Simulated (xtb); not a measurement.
# CH6AlGaO (SMILES [CH3][GaH][AlH][OH]): levels of theory compared

We compute a comparison of 3 runs (GFN-FF, GFN2-xTB, GFN1-xTB) of CH6AlGaO. 

The results are computed with xtb 6.7.1.

5 further runs of the same task are left out: 3 that didn't finish, 2 set aside as unsound or not needed.

## (1) The molecule

CH6AlGaO has 10 atoms, charge 0, and is taken as a singlet. SMILES: `[CH3][GaH][AlH][OH]`. Geometry: a GFN2-xTB relaxation, a rough one for these elements and not checked as a minimum. This is one conformer, not always the lowest.

Bond lengths: C1–Ga2 2.055 Å, Ga2–Al3 2.516 Å, Al3–O4 1.641 Å, C1–H5 1.096 Å, C1–H6 1.097 Å, C1–H7 1.096 Å, Ga2–H8 1.671 Å, Al3–H9 1.558 Å, O4–H10 0.949 Å. Some angles: C1–Ga2–Al3 136.4°, Ga2–Al3–O4 116.0°, C1–Ga2–H8 110.4°, Al3–Ga2–H8 113.2°, Ga2–C1–H5 111.3°, Ga2–C1–H6 111.8°, Ga2–C1–H7 111.3°, Ga2–Al3–H9 124.2°, O4–Al3–H9 119.8°, Al3–O4–H10 178.2°.

## (2) Energy and gradient at GFN-FF (run 1)

input.inp reads:

```
$chrg 0
$spin 0
$end
```

geom.xyz reads:

```xyz
10
start
C     -0.510610     2.191580     0.626210
Ga    -0.458100     0.157980     0.333370
Al     1.075490    -1.479360    -0.806290
O      0.551840    -3.033890    -0.866090
H     -0.498860     2.440800     1.693190
H      0.346760     2.692440     0.160040
H     -1.421210     2.631480     0.204480
H     -1.800850    -0.564210     1.018310
H      2.439720    -1.095610    -1.453260
H      0.275800    -3.941210    -0.909970
```

Run with:

```bash
$ xtb geom.xyz --grad --input input.inp --gfnff | tee run.log
```

The log of the run:

```text
* xtb version 6.7.1
[...]
         ::                     SUMMARY                     ::
         :::::::::::::::::::::::::::::::::::::::::::::::::::::
         :: total energy              -1.015688243239 Eh    ::
         :: gradient norm              0.061531596967 Eh/a0 ::
         ::.................................................::
         :: bond energy               -0.994340868162 Eh    ::
         :: angle energy               0.000329907001 Eh    ::
         :: torsion energy             0.000506211197 Eh    ::
         :: repulsion energy           0.054709874815 Eh    ::
         :: electrostat energy        -0.073537570171 Eh    ::
         :: dispersion energy         -0.003473503253 Eh    ::
         :: HB energy                  0.000000000000 Eh    ::
         :: XB energy                  0.000000000000 Eh    ::
         :: bonded atm energy          0.000117705334 Eh    ::
         :: external energy            0.000000000000 Eh    ::
         :: add. restraining           0.000000000000 Eh    ::
         :: total charge              -0.000000000000 e     ::
[...]
molecular dipole:
                 x           y           z       tot (Debye)
 q only:       -0.052       0.414       0.115       1.100
           -------------------------------------------------
          | TOTAL ENERGY               -1.015688243239 Eh   |
          | GRADIENT NORM               0.061531596967 Eh/α |
           -------------------------------------------------
########################################################################
[WARNING] Runtime exception occurred
-1- gfnff_setup: Could not read topology file.
########################################################################
[...]
```

Standard error:

```text
normal termination of xtb
```

Run time: 0.017 s. Hardware: 1 thread of Intel Xeon 6975P-C (Granite Rapids), shared host.

## (3) Energy and gradient at GFN2-xTB (run 2)

.CHRG reads:

```
0
```

.UHF reads:

```
0
```

start.xyz reads:

```xyz
10

C     -0.51061000     2.19158000     0.62621000
Ga    -0.45810000     0.15798000     0.33337000
Al     1.07549000    -1.47936000    -0.80629000
O      0.55184000    -3.03389000    -0.86609000
H     -0.49886000     2.44080000     1.69319000
H      0.34676000     2.69244000     0.16004000
H     -1.42121000     2.63148000     0.20448000
H     -1.80085000    -0.56421000     1.01831000
H      2.43972000    -1.09561000    -1.45326000
H      0.27580000    -3.94121000    -0.90997000
```

Run with:

```bash
$ xtb start.xyz --json --grad --gfn 2 --parallel 1 > xtb.out
```

The log of the run:

```text
* xtb version 6.7.1
[...]
          :  # basis functions                  34          :
[...]
          :  # electrons                        22          :
[...]
          :  Hamiltonian                  GFN2-xTB          :
[...]
          :  net charge                          0          :
          :  unpaired electrons                  0          :
[...]
   *** convergence criteria satisfied after 13 iterations ***
[...]
         ::                     SUMMARY                     ::
         :::::::::::::::::::::::::::::::::::::::::::::::::::::
         :: total energy             -11.557738886430 Eh    ::
         :: gradient norm              0.000711204765 Eh/a0 ::
         :: HOMO-LUMO gap              3.227596356315 eV    ::
         ::.................................................::
         :: SCC energy               -11.657986717616 Eh    ::
         :: -> isotropic ES            0.055590412098 Eh    ::
         :: -> anisotropic ES          0.007211925477 Eh    ::
         :: -> anisotropic XC         -0.002569411638 Eh    ::
         :: -> dispersion             -0.004649304171 Eh    ::
         :: repulsion energy           0.100247831186 Eh    ::
         :: add. restraining           0.000000000000 Eh    ::
         :: total charge              -0.000000000000 e     ::
         :::::::::::::::::::::::::::::::::::::::::::::::::::::
[...]
        11        2.0000           -0.3532352              -9.6120 (HOMO)
        12                         -0.2346232              -6.3844 (LUMO)
[...]
     #   Z          covCN         q      C6AA      α(0)
     1   6 C        3.620    -0.191    24.788     7.179
     2  31 Ga       2.605     0.102   216.146    32.970
     3  13 Al       2.524     0.381    94.880    19.987
     4   8 O        1.541    -0.444    21.803     6.299
     5   1 H        0.924     0.059     2.210     2.325
     6   1 H        0.924     0.050     2.325     2.385
     7   1 H        0.924     0.060     2.204     2.322
     8   1 H        0.846    -0.163     8.475     4.563
     9   1 H        0.879    -0.171     8.868     4.662
    10   1 H        0.806     0.317     0.672     1.287
[...]
     #   Z sym  total        # sym  WBO       # sym  WBO       # sym  WBO
 ---------------------------------------------------------------------------
     1   6 C    3.928 --     6 H    0.927     5 H    0.923     7 H    0.923
                             2 Ga   0.922     3 Al   0.148
     2  31 Ga   2.712 --     1 C    0.922     8 H    0.729     3 Al   0.716
     3  13 Al   3.323 --     4 O    1.423     9 H    0.832     2 Ga   0.716
                             8 H    0.164     1 C    0.148
     4   8 O    2.336 --     3 Al   1.423    10 H    0.853
     5   1 H    0.996 --     1 C    0.923
     6   1 H    0.997 --     1 C    0.927
     7   1 H    0.996 --     1 C    0.923
     8   1 H    0.973 --     2 Ga   0.729     3 Al   0.164
     9   1 H    0.970 --     3 Al   0.832
    10   1 H    0.897 --     4 O    0.853
 ---------------------------------------------------------------------------
[...]
molecular dipole:
                 x           y           z       tot (Debye)
 q only:        0.158      -0.292      -0.179
   full:        0.274      -0.339      -0.257       1.285
molecular quadrupole (traceless):
[...]
          | TOTAL ENERGY              -11.557738886430 Eh   |
          | GRADIENT NORM               0.000711204765 Eh/α |
          | HOMO-LUMO GAP               3.227596356315 eV   |
           -------------------------------------------------
[...]
```

Standard error:

```text
normal termination of xtb
```

Wall time 0.025 s (1 thread of Intel Xeon 6975P-C (Granite Rapids), shared host).

## (4) Energy and gradient at GFN1-xTB (run 3)

.CHRG is that of step 3.

.UHF is that of step 3.

input.xyz reads:

```xyz
10

C     -0.510610     2.191580     0.626210
Ga    -0.458100     0.157980     0.333370
Al     1.075490    -1.479360    -0.806290
O      0.551840    -3.033890    -0.866090
H     -0.498860     2.440800     1.693190
H      0.346760     2.692440     0.160040
H     -1.421210     2.631480     0.204480
H     -1.800850    -0.564210     1.018310
H      2.439720    -1.095610    -1.453260
H      0.275800    -3.941210    -0.909970
```

Run with:

```bash
$ xtb input.xyz --grad --gfn 1 --json --parallel 1 > run.log
```

The log of the run:

```text
* xtb version 6.7.1
[...]
          :  # basis functions                  40          :
[...]
          :  # electrons                        22          :
[...]
          :  Hamiltonian                  GFN1-xTB          :
[...]
          :  net charge                          0          :
          :  unpaired electrons                  0          :
[...]
   *** convergence criteria satisfied after 9 iterations ***
[...]
         ::                     SUMMARY                     ::
         :::::::::::::::::::::::::::::::::::::::::::::::::::::
         :: total energy             -12.693618964793 Eh    ::
         :: gradient norm              0.049181054133 Eh/a0 ::
         :: HOMO-LUMO gap              3.997602754987 eV    ::
         ::.................................................::
         :: SCC energy               -12.790953404530 Eh    ::
         :: -> electrostatic           0.055430216676 Eh    ::
         :: repulsion energy           0.099707478666 Eh    ::
         :: dispersion energy         -0.002373038929 Eh    ::
         :: halogen bond corr.         0.000000000000 Eh    ::
         :: add. restraining           0.000000000000 Eh    ::
         :: total charge              -0.000000000000 e     ::
         :::::::::::::::::::::::::::::::::::::::::::::::::::::
[...]
        11        2.0000           -0.3773437             -10.2680 (HOMO)
        12                         -0.2304345              -6.2704 (LUMO)
[...]
     #   Z sym  total        # sym  WBO       # sym  WBO       # sym  WBO
 ---------------------------------------------------------------------------
     1   6 C    3.904 --     6 H    0.951     7 H    0.942     5 H    0.942
                             2 Ga   0.889
     2  31 Ga   2.749 --     1 C    0.889     3 Al   0.844     8 H    0.783
     3  13 Al   3.100 --     4 O    1.257     2 Ga   0.844     9 H    0.793
                             8 H    0.101
     4   8 O    2.109 --     3 Al   1.257    10 H    0.851
     5   1 H    0.998 --     1 C    0.942
     6   1 H    1.002 --     1 C    0.951
     7   1 H    0.998 --     1 C    0.942
     8   1 H    0.973 --     2 Ga   0.783     3 Al   0.101
     9   1 H    0.979 --     3 Al   0.793
    10   1 H    0.871 --     4 O    0.851
 ---------------------------------------------------------------------------
[...]
          | TOTAL ENERGY              -12.693618964793 Eh   |
          | GRADIENT NORM               0.049181054133 Eh/α |
          | HOMO-LUMO GAP               3.997602754987 eV   |
           -------------------------------------------------
[...]
```

Standard error:

```text
normal termination of xtb
```

Wall time 0.029 s (1 thread of Intel Xeon 6975P-C (Granite Rapids), shared host).

## (5) The series

| run | level | energy (Eh) | dipole moment (D) | dispersion energy (kJ/mol) | largest force (eV/Å) | wall time |
| --- | --- | --- | --- | --- | --- | --- |
| 1 | GFN-FF | -1.015688 | 1.10 | -9.12 | 2.198 | 0.017 s |
| 2 | GFN2-xTB | -11.557739 | 1.28 | -12.21 | 0.025 | 0.025 s |
| 3 | GFN1-xTB | -12.693619 | 0.78 | -6.23 | 2.016 | 0.029 s |

## (6) What came out

```
                       quantity         value
            run 3: total energy  -12.69362 Eh
           run 3: dipole moment        0.78 D
             run 3: HOMO energy     -10.27 eV
             run 3: LUMO energy      -6.27 eV
           run 3: HOMO–LUMO gap       4.00 eV
       run 3: dispersion energy  -6.23 kJ/mol
run 3: largest force on an atom    2.016 eV/Å
```

In words: The dipole moment (its size) runs from 0.78 D (GFN1-xTB) to 1.28 D (GFN2-xTB). Force-field and semi-empirical energies have zeros of their own, so their totals don't compare. All runs together took 0.071 s, the longest 0.029 s.
